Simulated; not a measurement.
# BePt3: a trial structure relaxed, part 2 of 3

Aim: relax BePt3 from this start, Cu3Au (L1_2) type (Pm-3m, No. 221), and see where it ends.

DFT PBE, scalar-relativistic, plane waves, PAW.

### Step 4. Relaxing cell and atoms

The input, input.yaml:

```yaml
crystal:
  lattice:
    - [3.8396807113, 0.0, 0.0]
    - [0.0, 3.8396807113, 0.0]
    - [0.0, 0.0, 3.8396807113]
  atoms:
    - { symbol: Be, position: [0.0, 0.0, 0.0] }
    - { symbol: Pt, position: [0.0, 0.5, 0.5] }
    - { symbol: Pt, position: [0.5, 0.0, 0.5] }
    - { symbol: Pt, position: [0.5, 0.5, 0.0] }
basis:
  ecutwfc: 420
kpoints:
  mp_grid: { grid: [12, 12, 12] }
hamiltonian:
  xc: pbe
scf:
  occupations: { method: gaussian, width: 0.1 }
output:
  forces: true
  stress: true
  eigenvalues: true
relax:
  adjacent_minimum: "off"
  f_tol: 0.01
  max_steps: 80
  cell: { stress_tol: 0.05 }
```

The run is started by

```console
$ dft run input.yaml --threads 1 --pin off --max-ram 2560MiB --backend cpu --events-out ev --progress --plain --runs-dir out
```

The log of the run:

```text
Warning: RAYON_NUM_THREADS=1 ignored (pool sized by the plan → 1); use --threads N
Engine: dft, aarch64-unknown-linux-gnu
Pseudopotentials: kind: paw
Pseudopotential: Be, paw, valence charge 2, recommended cutoff 420 eV (normal), Be.paw
Pseudopotential: Pt, paw, valence charge 18, recommended cutoff 420 eV (normal), Pt.paw
Functional definition: PBE
  parameter kappa = 0.804
  parameter beta = 0.06672455060314922
  exchange = pbe_x(kappa = kappa, mu = beta*pi^2/3)
  correlation = pbe_c(beta = beta)
Crystal: 4 atoms, lattice volume = 56.609 Å³
Basis set: ecut = 420 eV, 1141 PW (Γ), exchange–correlation on 54×54×54 points (8 copies of the dense FFT grid, shifted against one another)
Bands: 34, of which v1, the nominal top of the filled ones, is band 28 counted from 1 (27 counted from 0)
Symmetry: 48 space group operations
Space group: Pm-3m (ITA 221), of the structure as read, at distance tolerance 3.8e-5 Å
k-points: 84 of 1728
Non-local potential: Be, projectors of the file, l = 0: 2, l = 1: 2, l = 2: 1
Non-local potential: Pt, projectors of the file, l = 0: 3, l = 1: 2, l = 2: 2, l = 3: 1
PAW form: soft (Blöchl's): semilocal exchange-correlation on the pseudo side does not see the compensation charge
PAW one-centre angular grid: Be, 110 points (default); XC on 64 Gauss nodes
PAW one-centre angular grid: Pt, 590 points (default); XC on 64 Gauss nodes
Initial density: superposition of atomic densities (neutral atoms: chi_scale 0, normalization atom), corrected by the library's trained network
Initial wavefunctions: pseudopotential atomic-orbital guess
Functional: x = pbe(κ = 0.804, μ = 0.2195149727645171), c = pbe(β = 0.06672455060314922)
SCF iter   1: F=—  HF=-37662.850233 eV  |F-HF|=—  |Δ(HF+E_count)|=         —  Δρ=4.34e-3  dr2=9.88e-3  ethr=1.77e-3  ⟨swp⟩=5.3  Hψ=11062  notcnv=0  defer=1
preconditioner: auto → Kerker (q_TF=auto, 2.723 Å⁻¹)  [metal: Δε(μ)=0.005 eV  Ē_g=8.058 eV  σ=0.100 eV  W_gap=0.03  n_scr=18 (ndim 8)  ℏωp=27.9 eV  f_vac=0.000  D(μ)=2.77/eV (n_scr^D=26)]
SCF iter   2: F=—  HF=-37662.850027 eV  |F-HF|=—  |Δ(HF+E_count)|=   2.05e-4  Δρ=2.40e-3  dr2=3.88e-3  ethr=1.76e-5  ⟨swp⟩=1.7  Hψ=3744  notcnv=0  defer=1
SCF iter   3: F=—  HF=-37662.849739 eV  |F-HF|=—  |Δ(HF+E_count)|=   2.88e-4  Δρ=4.50e-4  dr2=8.91e-5  ethr=6.93e-6  ⟨swp⟩=2.0  Hψ=3972  notcnv=0  defer=1
SCF iter   4: F=—  HF=-37662.849739 eV  |F-HF|=—  |Δ(HF+E_count)|=   4.85e-7  Δρ=1.73e-4  dr2=3.76e-5  ethr=1.59e-7  ⟨swp⟩=2.3  Hψ=4374  notcnv=0  defer=1
SCF iter   5: F=—  HF=-37662.849731 eV  |F-HF|=—  |Δ(HF+E_count)|=   8.09e-6  Δρ=4.63e-5  dr2=2.41e-6  ethr=6.72e-8  ⟨swp⟩=2.1  Hψ=3570  notcnv=0  defer=1
SCF iter   6: F=-37662.849731 eV  HF=-37662.849731 eV  |F-HF|=1.97e-8  |Δ(HF+E_count)|=   5.25e-7  Δρ=7.39e-6  dr2=4.26e-8  ethr=1.79e-10  ⟨swp⟩=6.1  Hψ=11446  notcnv=0
SCF 1 converged in 6 iterations: F = -37662.849731 eV  dr2 = 4.26e-8
relax step   1: F+E_penalty+E_count = -37662.84973067 eV  Δ(F+E_penalty+E_count) = +0.000e0 eV  max|allowed force component| = 4.328e-28 eV/Å  Δτ_max = 0.0000 Å  P = -0.117 GPa  Ω = 56.609 Å³  (6 SCF iters, dr2 threshold 1.00e-7 eV, accepted)
Crystal: 4 atoms, lattice volume = 56.535 Å³
Initial density: handed on by an earlier stage of this run
Initial wavefunctions: those handed on with the density
iter 1 solved again at ethr=4.61e-8 eV; its pass at ethr=3.10e-3 eV (dr2=2.58e-5 eV) is discarded
SCF iter   1: F=—  HF=-37662.849746 eV  |F-HF|=—  |Δ(HF+E_count)|=         —  Δρ=1.80e-4  dr2=2.94e-5  ethr=4.61e-8  ⟨swp⟩=2.0  Hψ=12045  notcnv=0
preconditioner: auto → Kerker (q_TF=auto, 2.724 Å⁻¹)  [metal: Δε(μ)=0.002 eV  Ē_g=8.081 eV  σ=0.100 eV  W_gap=0.01  n_scr=18 (ndim 8)  ℏωp=27.9 eV  f_vac=0.000  D(μ)=2.90/eV (n_scr^D=26)]
SCF iter   2: F=—  HF=-37662.849752 eV  |F-HF|=—  |Δ(HF+E_count)|=   5.53e-6  Δρ=9.84e-5  dr2=9.77e-6  ethr=4.61e-8  ⟨swp⟩=1.0  Hψ=2859  notcnv=0
SCF iter   3: F=—  HF=-37662.849749 eV  |F-HF|=—  |Δ(HF+E_count)|=   2.46e-6  Δρ=1.83e-5  dr2=4.87e-7  ethr=1.74e-8  ⟨swp⟩=1.5  Hψ=3075  notcnv=0
iter 4 did not close the SCF: its close was put off for the readings that it lacked (scf_convergence_deferred on its scf_iter line)
SCF iter   4: F=-37662.849749 eV  HF=-37662.849749 eV  |F-HF|=1.28e-8  |Δ(HF+E_count)|=   1.83e-7  Δρ=5.75e-6  dr2=2.30e-8  ethr=8.69e-10  ⟨swp⟩=1.8  Hψ=3184  notcnv=0
iter 5 did not close the SCF: its close was put off for the readings that it lacked (scf_convergence_deferred on its scf_iter line)
SCF iter   5: F=-37662.849749 eV  HF=-37662.849749 eV  |F-HF|=3.27e-10  |Δ(HF+E_count)|=   6.55e-9  Δρ=1.13e-6  dr2=7.54e-10  ethr=4.10e-11  ⟨swp⟩=2.1  Hψ=3952  notcnv=0
SCF iter   6: F=-37662.849749 eV  HF=-37662.849749 eV  |F-HF|=7.28e-12  |Δ(HF+E_count)|=  6.55e-11  Δρ=2.25e-7  dr2=2.26e-11  ethr=1.35e-12  ⟨swp⟩=1.2  Hψ=7217  notcnv=0
SCF 2 converged in 6 iterations: F = -37662.849749 eV  dr2 = 2.26e-11
relax step   2: F+E_penalty+E_count = -37662.84974899 eV  Δ(F+E_penalty+E_count) = -1.832e-5 eV  max|allowed force component| = 3.090e-29 eV/Å  Δτ_max = 0.0000 Å  P = +0.181 GPa  Ω = 56.535 Å³  energy of the carried Pulay correction = +3.319e-5 eV  (6 SCF iters, dr2 threshold 3.40e-8 eV, rejected (line search))
Crystal: 4 atoms, lattice volume = 56.580 Å³
iter 1 solved again at ethr=1.57e-8 eV; its pass at ethr=3.10e-3 eV (dr2=8.80e-6 eV) is discarded
SCF iter   1: F=—  HF=-37662.849743 eV  |F-HF|=—  |Δ(HF+E_count)|=         —  Δρ=1.08e-4  dr2=1.02e-5  ethr=1.57e-8  ⟨swp⟩=2.0  Hψ=12078  notcnv=0
preconditioner: auto → Kerker (q_TF=auto, 2.724 Å⁻¹)  [metal: Δε(μ)=0.004 eV  Ē_g=8.072 eV  σ=0.100 eV  W_gap=0.02  n_scr=18 (ndim 8)  ℏωp=27.9 eV  f_vac=0.000  D(μ)=2.92/eV (n_scr^D=26)]
SCF iter   2: F=—  HF=-37662.849753 eV  |F-HF|=—  |Δ(HF+E_count)|=   9.54e-6  Δρ=5.97e-5  dr2=3.49e-6  ethr=1.57e-8  ⟨swp⟩=1.0  Hψ=2856  notcnv=0
SCF iter   3: F=—  HF=-37662.849754 eV  |F-HF|=—  |Δ(HF+E_count)|=   1.26e-6  Δρ=1.02e-5  dr2=1.41e-7  ethr=6.23e-9  ⟨swp⟩=1.7  Hψ=3155  notcnv=0
SCF iter   4: F=—  HF=-37662.849754 eV  |F-HF|=—  |Δ(HF+E_count)|=   5.44e-8  Δρ=3.30e-6  dr2=9.13e-9  ethr=2.52e-10  ⟨swp⟩=1.7  Hψ=3185  notcnv=0
SCF iter   5: F=—  HF=-37662.849754 eV  |F-HF|=—  |Δ(HF+E_count)|=   2.45e-9  Δρ=8.83e-7  dr2=5.91e-10  ethr=1.63e-11  ⟨swp⟩=2.0  Hψ=4044  notcnv=0
SCF iter   6: F=-37662.849754 eV  HF=-37662.849754 eV  |F-HF|=7.28e-12  |Δ(HF+E_count)|=  1.24e-10  Δρ=1.60e-7  dr2=1.39e-11  ethr=1.00e-12  ⟨swp⟩=2.8  Hψ=10218  notcnv=0
SCF 3 converged in 6 iterations: F = -37662.849754 eV  dr2 = 1.39e-11
relax step   3: F+E_penalty+E_count = -37662.84975416 eV  Δ(F+E_penalty+E_count) = -2.350e-5 eV  max|allowed force component| = 6.015e-29 eV/Å  Δτ_max = 0.0000 Å  P = +0.000 GPa  Ω = 56.580 Å³  energy of the carried Pulay correction = +1.301e-5 eV  (6 SCF iters, accepted)
Initial wavefunctions: pseudopotential atomic-orbital guess (no wavefunctions were taken with the density)
iter 1 solved again at ethr=1.66e-7 eV; its pass at ethr=3.10e-3 eV (dr2=9.29e-5 eV) is discarded
SCF iter   1: F=—  HF=-37662.849738 eV  |F-HF|=—  |Δ(HF+E_count)|=         —  Δρ=1.53e-6  dr2=1.35e-9  ethr=1.66e-7  ⟨swp⟩=2.8  Hψ=17376  notcnv=0
eigensolver tolerance schedule: the retry pair's looser diagonalisation over-reported the residual by 68808.07 of it (diagonalisation noise at an unbounded share of the residual, at the tolerance the schedule requests for it); recorded, not acted on — ethr = c·dr2/N_el stays at c = 1.0e-1
preconditioner: auto → Kerker (q_TF=auto, 2.724 Å⁻¹)  [metal: Δε(μ)=0.004 eV  Ē_g=8.072 eV  σ=0.100 eV  W_gap=0.02  n_scr=18 (ndim 8)  ℏωp=27.9 eV  f_vac=0.000  D(μ)=2.91/eV (n_scr^D=26)]
SCF iter   2: F=—  HF=-37662.849750 eV  |F-HF|=—  |Δ(HF+E_count)|=   1.22e-5  Δρ=6.41e-7  dr2=2.50e-10  ethr=2.41e-12  ⟨swp⟩=3.0  Hψ=6583  notcnv=0
SCF iter   3: F=—  HF=-37662.849750 eV  |F-HF|=—  |Δ(HF+E_count)|=  2.91e-11  Δρ=4.37e-7  dr2=1.17e-10  ethr=1.00e-12  ⟨swp⟩=1.0  Hψ=2856  notcnv=0
iter 4 did not close the SCF: its close was put off for the readings that it lacked (scf_convergence_deferred on its scf_iter line)
SCF iter   4: F=-37662.849750 eV  HF=-37662.849750 eV  |F-HF|=0.00e0  |Δ(HF+E_count)|=  1.46e-11  Δρ=1.61e-7  dr2=1.86e-11  ethr=1.00e-12  ⟨swp⟩=1.0  Hψ=2856  notcnv=0
iter 5 did not close the SCF: its close was put off for the readings that it lacked (scf_convergence_deferred on its scf_iter line)
SCF iter   5: F=-37662.849750 eV  HF=-37662.849750 eV  |F-HF|=2.18e-11  |Δ(HF+E_count)|=  7.28e-12  Δρ=7.39e-8  dr2=4.17e-12  ethr=1.00e-12  ⟨swp⟩=1.0  Hψ=2856  notcnv=0
iter 6 did not close the SCF: its close was put off for the readings that it lacked (scf_convergence_deferred on its scf_iter line)
SCF iter   6: F=-37662.849750 eV  HF=-37662.849750 eV  |F-HF|=7.28e-12  |Δ(HF+E_count)|=  7.28e-12  Δρ=4.71e-8  dr2=1.58e-12  ethr=1.00e-12  ⟨swp⟩=1.0  Hψ=2856  notcnv=0
iter 7 did not close the SCF: its close was put off for the readings that it lacked (scf_convergence_deferred on its scf_iter line)
SCF iter   7: F=-37662.849750 eV  HF=-37662.849750 eV  |F-HF|=0.00e0  |Δ(HF+E_count)|=  7.28e-12  Δρ=2.65e-8  dr2=4.83e-13  ethr=1.00e-12  ⟨swp⟩=1.0  Hψ=2856  notcnv=0
SCF iter   8: F=-37662.849750 eV  HF=-37662.849750 eV  |F-HF|=0.00e0  |Δ(HF+E_count)|=  7.28e-12  Δρ=1.72e-8  dr2=2.04e-13  ethr=1.00e-12  ⟨swp⟩=1.0  Hψ=6048  notcnv=0
SCF 4 converged in 8 iterations: F = -37662.849750 eV  dr2 = 2.04e-13
relax step   4: F+E_penalty+E_count = -37662.84975047 eV  Δ(F+E_penalty+E_count) = +3.691e-6 eV  max|allowed force component| = 5.913e-29 eV/Å  Δτ_max = 0.0000 Å  P = +0.000 GPa  Ω = 56.580 Å³  stress off target by 8.58e-5 GPa  SCF on the basis re-selected at this cell (its energy is not comparable with the rows above)  (8 SCF iters)
basis re-selected at this cell: Δ(F+E_penalty+E_count) = +3.691e-6 eV, ΔP = -0.000 GPa vs the last step (what re-selecting the basis moved, of the pressure what is left beyond the Pulay correction that the steps carried, after the strain that the cell walked since its last selection, with what the two solves' SCF thresholds leave and, on support functions, any second-order correction that the steps lacked; it is no measure of the basis error at this ecutwfc). This SCF's stress stands 8.58e-5 GPa from its target on what of the cell is left free (relax.cell.stress_tol is 5.00e-2 GPa) and its largest allowed force component is 5.91e-29 eV/Å (relax.f_tol is 1.00e-2 eV/Å): within both
SCF converged after 8 iterations
Free energy (F): -37662.849750 eV
Harris-Foulkes:  -37662.849750 eV  (|F-HF|=0.00e0)
Internal energy: -37662.835187 eV  (E = F + TS)
E sigma→0 (E₀):  -37662.842469 eV
Entropy (-TS):   -0.014564 eV (-3.641 meV/atom)
Fermi energy:    19.644498 eV
--- Per-component energies (eV) ---
  E_band       = -556.477267
  E_kinetic    = 1930.880765
  E_local      = -5538.518668  (includes V_loc(G=0)·N_el)
  E_nonlocal   = 600.974160
  E_hartree    = 2123.273210
  E_xc         = -805.397884
  E_vxc        = -929.798258  (∫ρ·V_xc dr)
  E_paw        = -28420.850868  (= ΣΔE_a)
  E_vpaw       = -866.562214  (= ΣTr[D̂ρ^β])
  E_aug_tail   = 0.000556  (compensation charges beyond the density's cutoff)
  E_ewald      = -7553.196458
  E_smearing   = -0.014564  (= −TS)
  E_closure    = 0.000000  (closes the sum)
  Σ components = -37662.849750   (vs F -37662.849750, Δ=0.00e0)
--- Forces (eV/Å), atoms counted from 1 ---
  atom   1  Be    -0.00000000     0.00000000    -0.00000000
  atom   2  Pt     0.00000000     0.00000000    -0.00000000
  atom   3  Pt    -0.00000000    -0.00000000     0.00000000
  atom   4  Pt    -0.00000000     0.00000000     0.00000000
  max |Σ_I F_I| component: 7.22e-29 eV/Å
--- Stress (GPa, compression-positive) ---
        0.000086       0.000000      -0.000000
       -0.000000       0.000086      -0.000000
       -0.000000      -0.000000       0.000086
  P = ⅓ Tr σ = 0.0001 GPa (0.001 kbar)
--- Band table (eV; the first three rows and the last of 84) ---
  k-point 0: bands = ["-78.8533", "-78.8080", "-78.8080", "-33.2767", "-33.2767", "-33.2767", "-32.9822", "-32.9822", "-32.9822", "-32.8725", "-32.8725", "-32.8725", "9.6488", "12.3142", "13.6768", "13.6768", "13.6768", "13.9828", "13.9828", "17.5050", "17.5050", "17.5050", "18.9076", "18.9076", "20.0295", "20.2809", "20.2809", "20.2809", "20.5037", "20.5037", "20.5037", "26.9406", "28.1047", "28.1047"]
  k-point 1: bands = ["-78.8526", "-78.8087", "-78.8080", "-33.2730", "-33.2730", "-33.2704", "-32.9832", "-32.9832", "-32.9824", "-32.8797", "-32.8753", "-32.8753", "9.7384", "12.3752", "13.6999", "13.7260", "13.7260", "13.9701", "14.0617", "17.4094", "17.4094", "17.4630", "18.7909", "18.9097", "19.7708", "19.7708", "19.9425", "20.0142", "20.5039", "21.0751", "21.0751", "26.9227", "27.3832", "28.0973"]
  k-point 2: bands = ["-78.8506", "-78.8107", "-78.8080", "-33.2625", "-33.2625", "-33.2520", "-32.9865", "-32.9865", "-32.9832", "-32.9004", "-32.8827", "-32.8827", "10.0022", "12.5510", "13.7652", "13.8707", "13.8707", "13.9256", "14.2929", "17.1663", "17.1663", "17.3465", "18.4556", "18.9107", "19.1787", "19.1787", "19.3422", "19.6910", "20.5046", "21.8447", "21.8447", "26.2849", "27.6501", "28.0801"]
  k-point 83: bands = ["-78.8230", "-78.8230", "-78.8230", "-33.4514", "-33.1849", "-33.1849", "-33.1849", "-32.9411", "-32.9411", "-32.8450", "-32.8450", "-32.8450", "12.5515", "13.0172", "13.0172", "13.0172", "15.7734", "15.7734", "15.7734", "17.3375", "17.3375", "17.3375", "18.1450", "18.1450", "18.1450", "18.2190", "18.2190", "19.3726", "20.0278", "20.0278", "20.0278", "24.5530", "24.9548", "24.9548"]
--- Relaxed structure (3 steps of the walk, 2 accepted, 1 SCFs on fresh bases) ---
  F+E_penalty+E_count = -37662.84975047 eV   max|allowed force component| = 5.913e-29 eV/Å   (the final SCF, on the basis selected at the relaxed cell)
  cell:  # Å, volume = 56.5800 Å³
    - [3.8390260281668405, -4.012354050806741e-36, -1.0030885127016853e-35]
    - [-4.012354050806741e-36, 3.8390260281668405, -2.0061770254033706e-36]
    - [-1.2037062152420223e-35, -2.0061770254033706e-36, 3.8390260281668405]
  atoms:
    - { symbol: Be, position: [5.1178790401694115e-46, -5.9874907990839905e-47, -2.2809488758415206e-47] }
    - { symbol: Pt, position: [-1.4208417198850112e-46, 0.49999999999999994, 0.49999999999999994] }
    - { symbol: Pt, position: [0.49999999999999994, 4.656933354577732e-47, 0.49999999999999994] }
    - { symbol: Pt, position: [0.49999999999999994, 0.49999999999999994, 3.8015734758407583e-47] }
```

Wall time 31 s (1 thread of Arm Neoverse V2, shared host); peak memory 0.4 GiB.

Step by step:

```csv
step,energy from step 1 (eV/cell),largest force component (eV/Å),pressure (GPa),volume (Å³)
1,0.0000,0.0000,-0.12,56.61
2,0.0000,0.0000,0.18,56.54
3,0.0000,0.0000,0.00,56.58
4,0.0000,0.0000,0.00,56.58
```

Step 1 is the start. Step 4 repeats the geometry before it on a plane-wave basis chosen anew for that cell, so its energy need not be comparable with the rows above. Step 2 was tried and not accepted.

|  | before | after | change |
| --- | --- | --- | --- |
| a (Å) | 3.840 | 3.839 | 0.0 % |
| b (Å) | 3.840 | 3.839 | 0.0 % |
| c (Å) | 3.840 | 3.839 | 0.0 % |
| volume (Å³/atom) | 14.15 | 14.15 | -0.1 % |
| shortest distance (Å) | 2.715 | 2.715 | 0.0 % |
| space group (0.01 Å) | Pm-3m | Pm-3m | same |

Forces and stress were held to the start's 48 operations: a distortion of lower symmetry was not tested.

### Step 5. Reference for the rattle test

The input, input.yaml:

```yaml
crystal:
  lattice:
    - [0.0, 3.8390260282, 0.0]
    - [0.0, 0.0, 3.8390260282]
    - [7.6780520563, 0.0, 0.0]
  atoms:
    - { symbol: Be, position: [1.0, 1.0, 0.0] }
    - { symbol: Be, position: [1.0, 1.0, 0.5] }
    - { symbol: Pt, position: [0.5, 0.5, 0.5] }
    - { symbol: Pt, position: [0.5, 0.5, 1.0] }
    - { symbol: Pt, position: [0.0, 0.5, 0.25] }
    - { symbol: Pt, position: [0.0, 0.5, 0.75] }
    - { symbol: Pt, position: [0.5, 0.0, 0.25] }
    - { symbol: Pt, position: [0.5, 0.0, 0.75] }
basis:
  ecutwfc: 420
kpoints:
  mp_grid: { grid: [6, 6, 4] }
hamiltonian:
  xc: pbe
scf:
  occupations: { method: gaussian, width: 0.1 }
output:
  forces: true
  stress: true
  eigenvalues: true
```

The run is started by

```console
$ dft run input.yaml --threads 1 --pin off --max-ram 2560MiB --backend cpu --events-out ev --progress --plain --runs-dir out
```

The log of the run, shortened:

```text
Warning: RAYON_NUM_THREADS=1 ignored (pool sized by the plan → 1); use --threads N
[...]
Pseudopotentials: kind: paw
Pseudopotential: Be, paw, valence charge 2, recommended cutoff 420 eV (normal), Be.paw
Pseudopotential: Pt, paw, valence charge 18, recommended cutoff 420 eV (normal), Pt.paw
Functional definition: PBE
[...]
Crystal: 8 atoms, lattice volume = 113.160 Å³
[...]
  atom   5  Pt     0.00000000     0.00000000     0.00000000
  atom   6  Pt     0.00000000     0.00000000     0.00000000
  atom   7  Pt     0.00000000     0.00000000     0.00000000
  atom   8  Pt     0.00000000     0.00000000     0.00000000
[...]
--- Stress (GPa, compression-positive) ---
        0.028322      -0.000000       0.000000
       -0.000000       0.017162       0.000000
        0.000000      -0.000000       0.017162
  P = ⅓ Tr σ = 0.0209 GPa (0.209 kbar)
--- Band table (eV; the first three rows and the last of 30) ---
[...]
```

It took 11 s on 1 thread of Arm Neoverse V2, shared host; peak memory 0.45 GiB.

The cell is 2 times the relaxed one, so that distortions of longer period can show.

[end of part 2 of 3]
